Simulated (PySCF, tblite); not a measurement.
# C₅H₆BClS: geometry, infrared bands and NMR shifts

What infrared bands and NMR shifts should C₅H₆BClS (`CC#CB(Cl)[C@H]1CS1`) show?

Computed with tblite 0.8.0 and PySCF 2.14.0, with density-fitted response routines of our own, on a single molecule in the gas phase. Atoms are numbered from 0 throughout.

## Step 1: Starting geometry

14 atoms, charge 0, multiplicity 1; geometry from: force field or distance geometry start.

Bonds of the start (Å): C0–C1 1.49, C1–C2 1.20, C2–B3 1.55, B3–Cl4 1.84, B3–C5 1.59, C5–C6 1.53, C6–S7 1.81, S7–C5 1.79, C0–H8 1.10, C0–H9 1.10, C0–H10 1.10, C5–H11 1.13, C6–H12 1.11, C6–H13 1.11.

## Step 2: Optimising the geometry with GFN2-xTB

What the job is given:

```
{"job": {"kind": "relax", "xc": "GFN2-xTB", "basis": "xTB"}, "charge": 0, "multiplicity": 1}
C      3.319200    -0.135300    -0.055600
C      1.878600     0.217700     0.085300
C      0.727700     0.512500     0.224900
B     -0.756900     0.925100     0.356100
Cl    -1.376700     2.470300    -0.424500
C     -1.858600    -0.145000     0.758600
C     -2.719600    -0.614600    -0.411100
S     -1.658000    -1.874200     0.334100
H      3.945300     0.491300     0.603200
H      3.431500    -1.176100     0.274400
H      3.651600     0.049500    -1.092100
H     -2.423500     0.079900     1.707000
H     -3.799700    -0.563600    -0.149800
H     -2.361700    -0.237900    -1.392700
```

Launch:

```bash
OMP_NUM_THREADS=1 python probes_run.py task.json out
```

One launch serves the whole session: the jobs run in the order shown.

What it wrote:

```text
step      E/eV     max force
  0    -618.33792    2.846
  1    -618.36996    5.579
  2    -618.61923    1.480
  3    -618.71984    1.110
  4    -618.74735    0.539
  5    -618.76339    0.280
  6    -618.77467    0.437
  7    -618.78435    0.318
  8    -618.79002    0.238
  9    -618.79554    0.212
 10    -618.80046    0.307
 11    -618.80515    0.263
 12    -618.80980    0.186
 13    -618.81470    0.200
 14    -618.81941    0.201
 15    -618.82309    0.189
 16    -618.82571    0.150
 17    -618.82847    0.190
 18    -618.83216    0.215
 19    -618.83616    0.213
 20    -618.83923    0.149
 21    -618.84090    0.105
 22    -618.84186    0.105
 23    -618.84283    0.102
 24    -618.84366    0.071
 25    -618.84414    0.058
 26    -618.84444    0.055
 27    -618.84483    0.055
 28    -618.84545    0.085
 29    -618.84627    0.100
 30    -618.84705    0.072
 31    -618.84760    0.064
 32    -618.84805    0.064
 33    -618.84862    0.086
 34    -618.84934    0.093
 35    -618.84999    0.063
 36    -618.85046    0.055
 37    -618.85089    0.050
 38    -618.85140    0.069
 39    -618.85197    0.068
 40    -618.85242    0.042
 41    -618.85269    0.040
 42    -618.85288    0.045
 43    -618.85310    0.046
 44    -618.85330    0.036
 45    -618.85344    0.028
 46    -618.85351    0.025
 47    -618.85358    0.027
 48    -618.85372    0.037
 49    -618.85395    0.051
 50    -618.85428    0.052
 51    -618.85469    0.050
 52    -618.85514    0.065
 53    -618.85574    0.083
 54    -618.85659    0.088
 55    -618.85770    0.096
 56    -618.85887    0.100
 57    -618.86000    0.078
 58    -618.86105    0.109
 59    -618.86291    0.152
 60    -618.86607    0.153
 61    -618.87269    0.203
 62    -618.87961    0.212
 63    -618.86552    0.554
 64    -618.89028    0.355
 65    -618.89637    0.333
 66    -618.90127    0.236
 67    -618.90729    0.217
 68    -618.91791    0.175
 69    -618.91806    0.318
 70    -618.92301    0.169
 71    -618.92609    0.143
 72    -618.93182    0.125
 73    -618.93307    0.236
 74    -618.93506    0.204
 75    -618.93757    0.115
 76    -618.94203    0.157
 77    -618.94631    0.195
 78    -618.95018    0.208
 79    -618.95420    0.278
 80    -618.95874    0.142
 81    -618.96109    0.129
 82    -618.96245    0.129
 83    -618.96362    0.077
 84    -618.96412    0.073
 85    -618.96448    0.048
 86    -618.96470    0.054
 87    -618.96502    0.058
 88    -618.96533    0.066
 89    -618.96570    0.059
 90    -618.96611    0.043
 91    -618.96640    0.048
 92    -618.96665    0.047
 93    -618.96686    0.040
 94    -618.96704    0.034
 95    -618.96722    0.034
 96    -618.96740    0.038
 97    -618.96762    0.044
 98    -618.96794    0.043
 99    -618.96836    0.043
100    -618.96884    0.045
101    -618.96926    0.042
102    -618.96958    0.066
103    -618.96972    0.041
104    -618.96997    0.038
105    -618.97013    0.038
106    -618.97035    0.041
107    -618.97051    0.040
108    -618.97068    0.052
109    -618.97085    0.038
110    -618.97110    0.044
111    -618.97142    0.046
112    -618.97189    0.048
113    -618.97233    0.039
114    -618.97257    0.035
115    -618.97269    0.033
116    -618.97277    0.023
117    -618.97284    0.019
118    -618.97292    0.019
119    -618.97299    0.020
120    -618.97305    0.020
121    -618.97312    0.017
122    -618.97318    0.017
123    -618.97323    0.019
124    -618.97327    0.014
125    -618.97328    0.011
126    -618.97329    0.011
127    -618.97330    0.010
```

Along the way: (not every step is listed)

| step | energy from step 0 (eV) | largest force (eV/Å) |
| --- | --- | --- |
| 0 | 0.0000 | 2.8464 |
| 1 | -0.0320 | 5.5787 |
| 2 | -0.2813 | 1.4804 |
| 3 | -0.3819 | 1.1100 |
| 4 | -0.4094 | 0.5387 |
| 5 | -0.4255 | 0.2795 |
| 6 | -0.4367 | 0.4367 |
| 7 | -0.4464 | 0.3176 |
| 8 | -0.4521 | 0.2383 |
| 19 | -0.4982 | 0.2125 |
| 30 | -0.5091 | 0.0724 |
| 41 | -0.5148 | 0.0404 |
| 52 | -0.5172 | 0.0655 |
| 63 | -0.5276 | 0.5535 |
| 74 | -0.5971 | 0.2035 |
| 85 | -0.6266 | 0.0482 |
| 96 | -0.6295 | 0.0377 |
| 107 | -0.6326 | 0.0397 |
| 118 | -0.6350 | 0.0186 |
| 122 | -0.6353 | 0.0172 |
| 123 | -0.6353 | 0.0185 |
| 124 | -0.6353 | 0.0139 |
| 125 | -0.6354 | 0.0108 |
| 126 | -0.6354 | 0.0108 |
| 127 | -0.6354 | 0.0100 |

Distances of close pairs at the start and the end, largest changes first:

| bond | before (Å) | after (Å) | change (Å) |
| --- | --- | --- | --- |
| B3–Cl4 | 1.839 | 1.717 | -0.122 |
| C0–C1 | 1.490 | 1.440 | -0.050 |
| C2–B3 | 1.546 | 1.500 | -0.047 |
| C5–S7 | 1.792 | 1.834 | +0.042 |
| C5–H11 | 1.127 | 1.087 | -0.040 |
| C5–C6 | 1.526 | 1.491 | -0.036 |
| C6–H12 | 1.112 | 1.082 | -0.031 |
| C6–H13 | 1.111 | 1.082 | -0.029 |

The end geometry stands in the next job.

## Step 3: Infrared spectrum with GFN2-xTB

What the job is given:

```
{"job": {"kind": "ir", "xc": "GFN2-xTB", "basis": "xTB"}, "charge": 0, "multiplicity": 1}
C      2.963374    -0.250055    -0.316058
C      1.655495     0.265532    -0.002602
C      0.556417     0.697993     0.255282
B     -0.809248     1.214709     0.597541
Cl    -1.010820     2.821292     1.168088
C     -2.072985     0.296673     0.462255
C     -2.057945    -0.941151    -0.368227
S     -1.921815    -1.281799     1.382971
H      3.720784     0.264605     0.274312
H      3.004939    -1.317951    -0.102922
H      3.173665    -0.092018    -1.374014
H     -3.054279     0.739442     0.612108
H     -2.982747    -1.259154    -0.830707
H     -1.165511    -1.158591    -0.940119
```

What it wrote:

```text
mode    cm-1     km/mol
  1       7.4      0.12
  2      37.1      2.69
  3      57.2      1.74
  4      88.3      3.18
  5     158.4      2.47
  6     170.7      2.09
  7     262.7      6.02
  8     313.6      0.53
  9     345.1      1.48
 10     407.3      1.46
 11     497.4     28.70
 12     536.6     12.35
 13     656.3      2.21
 14     732.0      2.24
 15     859.8    161.99
 16     898.9      0.67
 17     904.1     78.45
 18     986.8     48.07
 19    1003.0      9.39
 20    1020.9      2.66
 21    1037.3      9.83
 22    1058.7     10.34
 23    1158.4     21.51
 24    1257.7     66.20
 25    1280.3     51.19
 26    1380.5      3.32
 27    1418.6      1.09
 28    1438.2      8.70
 29    1441.8      9.20
 30    2309.7    372.39
 31    3002.6     11.08
 32    3005.9     15.91
 33    3008.0     13.57
 34    3012.7     14.74
 35    3052.5      8.56
 36    3066.3      9.32
```

Which atoms move in the most intense modes:

| cm⁻¹ | km/mol | atoms |
| --- | --- | --- |
| 497 | 28.7 | B3 69 %, C2 17 % |
| 860 | 162.0 | B3 62 %, C0 15 % |
| 904 | 78.5 | H12 33 %, B3 25 %, H11 16 %, H13 12 % |
| 987 | 48.1 | H11 37 %, B3 20 %, C5 17 % |
| 1158 | 21.5 | H11 31 %, C6 28 %, C5 24 % |
| 1258 | 66.2 | B3 40 %, C2 18 %, C1 16 % |
| 1280 | 51.2 | C5 44 %, H11 35 % |
| 2310 | 372.4 | C1 52 %, C2 46 % |

## Step 4: NMR shieldings: PBE0/pcSseg-1

The job, as its differences from that of step 3:

```diff
@@ -1,2 +1,2 @@
-{"job": {"kind": "ir", "xc": "GFN2-xTB", "basis": "xTB"}, "charge": 0, "multiplicity": 1}
+{"job": {"kind": "nmr", "xc": "PBE0", "basis": "pcSseg-1"}, "charge": 0, "multiplicity": 1}
 C      2.963374    -0.250055    -0.316058
```

Level: GIAO PBE0/pcSseg-1 NMR shielding, non-relativistic, gas phase.

What it wrote:

```text
coarse grid: 13488 points
cycle   1  E = -1076.6538162286  dE =  1.147e+00  |g| = 3.768e-01  |ddm| = 3.899e+00
cycle   2  E = -1076.6502829420  dE =  3.533e-03  |g| = 4.086e-01  |ddm| = 9.191e-01
cycle   3  E = -1076.6879776018  dE = -3.769e-02  |g| = 1.547e-01  |ddm| = 4.551e-01
cycle   4  E = -1076.6935244269  dE = -5.547e-03  |g| = 4.341e-02  |ddm| = 1.362e-01
cycle   5  E = -1076.6939908855  dE = -4.665e-04  |g| = 1.118e-02  |ddm| = 4.720e-02
cycle   6  E = -1076.6940204725  dE = -2.959e-05  |g| = 3.956e-03  |ddm| = 1.527e-02
cycle   7  E = -1076.6940245800  dE = -4.108e-06  |g| = 1.063e-03  |ddm| = 5.274e-03
final grid: 122976 points
cycle   8  E = -1076.7418889241  dE = -2.812e-05  |g| = 9.798e-03  |ddm| = 3.349e-02
cycle   9  E = -1076.7418585228  dE =  3.040e-05  |g| = 1.429e-02  |ddm| = 2.285e-02
cycle  10  E = -1076.7419124839  dE = -5.396e-05  |g| = 1.502e-03  |ddm| = 1.525e-02
cycle  11  E = -1076.7419130651  dE = -5.812e-07  |g| = 3.270e-04  |ddm| = 1.899e-03
cycle  12  E = -1076.7419130816  dE = -1.647e-08  |g| = 2.163e-04  |ddm| = 3.980e-04
cycle  13  E = -1076.7419130933  dE = -1.168e-08  |g| = 3.281e-05  |ddm| = 1.761e-04
cycle  14  E = -1076.7419130935  dE = -2.397e-10  |g| = 1.057e-05  |ddm| = 4.163e-05
converged SCF energy = -1076.7419130935

GIAO shielding tensors (ppm)
atom      isotropic    diamagn.    paramagn.     s11        s22        s33       span
  0 C      180.425     251.988     -71.563    172.238    173.511    195.526     23.288
  1 C       61.113     273.564    -212.451    -17.233     -5.901    206.472    223.705
  2 C       96.040     256.680    -160.641      6.677      8.793    272.649    265.972
  3 B       49.691     191.333    -141.642      5.139     41.271    102.663     97.524
  4 Cl     678.181    1147.591    -469.410    350.477    696.006    988.059    637.582
  5 C      156.345     256.018     -99.673    107.991    167.235    193.808     85.817
  6 C      156.776     251.727     -94.951    130.411    163.016    176.900     46.490
  7 S      649.895    1055.591    -405.696    119.718    749.862   1080.104    960.385
  8 H       29.461      25.999       3.462     24.289     27.731     36.363     12.074
  9 H       29.556      29.500       0.057     24.191     28.543     35.935     11.745
 10 H       29.576      28.119       1.457     24.797     27.632     36.298     11.501
 11 H       29.338      29.872      -0.533     22.235     27.395     38.385     16.150
 12 H       28.909      28.686       0.223     22.905     24.449     39.373     16.468
 13 H       29.028      32.137      -3.109     22.483     26.780     37.822     15.339
```

It took 88 s on 1 thread of Intel Xeon at 2.50GHz, shared host; peak memory 0.81 GiB.

The references, computed at this level on geometries of the same kind, shield at (ppm): ¹H TMS 31.72, ¹³C TMS 186.9, ¹¹B BF3·OEt2 100.1, ³³S CS2 504, ³⁵Cl HCl 950. Their shielding less the atom's gives the shift. The references are single molecules in the gas phase. Atoms listed in one row are averaged.

| atoms | environment | σ (ppm) | δ (ppm) | δ scaled to CDCl3 |
| --- | --- | --- | --- | --- |
| C1 | alkyne carbon | 61.1 | 125.8 | 120.9 |
| C2 | alkyne carbon | 96.0 | 90.9 | 86.8 |
| C5 | thiirane ring carbon | 156.3 | 30.6 | 23.5 |
| C6 | thiirane ring carbon | 156.8 | 30.1 | 23.1 |
| C0 | propargylic methyl carbon | 180.4 | 6.5 | 4.4 |
| H12 | hydrogen on a thiirane ring carbon | 28.91 | 2.81 | 2.75 |
| H13 | hydrogen on a thiirane ring carbon | 29.03 | 2.69 | 2.64 |
| H11 | hydrogen on a thiirane ring carbon | 29.34 | 2.38 | 2.35 |
| H8, H9, H10 | hydrogen on a propargylic methyl carbon | 29.53 | 2.19 | 2.17 |
| B3 | boron bonded to 2 C, Cl | 49.7 | 50.4 | – |
| Cl4 | chlorine bonded to B | 678 | 272 | – |
| S7 | sulfide sulfur | 650 | -146 | – |

The scaled column applies a straight-line fit of computed shieldings to shifts measured in CDCl3, with any fitted terms for Cl, Br or S neighbours (root-mean-square error 0.16 ppm for H, 1.9 ppm for C).

The run also stored atomic charges by several schemes (e):

| atoms | Mulliken | IAO | Hirshfeld | ESP fit |
| --- | --- | --- | --- | --- |
| C0 | -0.17 | -0.44 | -0.09 | -0.55 |
| C1 | -0.24 | 0.04 | 0.00 | 0.34 |
| C2 | -0.21 | -0.19 | -0.15 | -0.63 |
| B3 | 0.57 | 0.16 | 0.15 | 0.60 |
| Cl4 | -0.20 | -0.04 | -0.05 | -0.18 |
| C5 | -0.48 | -0.30 | -0.10 | -0.27 |
| C6 | -0.20 | -0.31 | -0.07 | -0.18 |
| S7 | -0.06 | 0.04 | -0.03 | -0.12 |

Mayer bond orders: C0–C1 1.19, C1–C2 2.55, C2–B3 1.09, B3–Cl4 1.12, B3–C5 0.92, C5–C6 0.97, C6–S7 0.95, S7–C5 0.93.

Ring of atoms C5, C6, S7: NICS(0) -48.4, NICS(1) -8.7, NICS(1)zz -26.5 ppm (means of both faces).

In rings of three or four atoms NICS is ruled by the nearby σ bonds, so it says little on aromaticity.

## Step 5: Summary of results

| quantity | value |
| --- | --- |
| strongest single infrared mode (GFN2-xTB) | 2310 cm⁻¹, 372 km/mol |
| zero-point energy (GFN2-xTB) | 59.9 kcal/mol |
| ¹³C shifts against TMS (PBE0/pcSseg-1) | 125.8, 90.9, 30.6, 30.1, 6.5 ppm |
| ¹H shifts against TMS (PBE0/pcSseg-1, means over atoms taken as alike) | 2.81, 2.69, 2.38, 2.19 ppm |
| ¹¹B shifts against BF3·OEt2 (PBE0/pcSseg-1) | 50.4 ppm |
| ³⁵Cl shifts against HCl (PBE0/pcSseg-1) | 272 ppm |
| ³³S shifts against CS2 (PBE0/pcSseg-1) | -146 ppm |

Relaxing lowered the energy by 0.635 eV in 127 steps; the close pair that moved most is B3–Cl4, from 1.839 to 1.717 Å. All 36 modes are real, so the xTB geometry is a minimum. The strongest single mode, at 2310 cm⁻¹, moves mainly C1 and C2. GFN2-xTB is a fitted tight-binding method: band positions and strengths are rough. Its intensities can rank the bands wrongly. At PBE0/pcSseg-1: The widest tensor belongs to S7: span 960 ppm, with a paramagnetic part of -406 ppm.
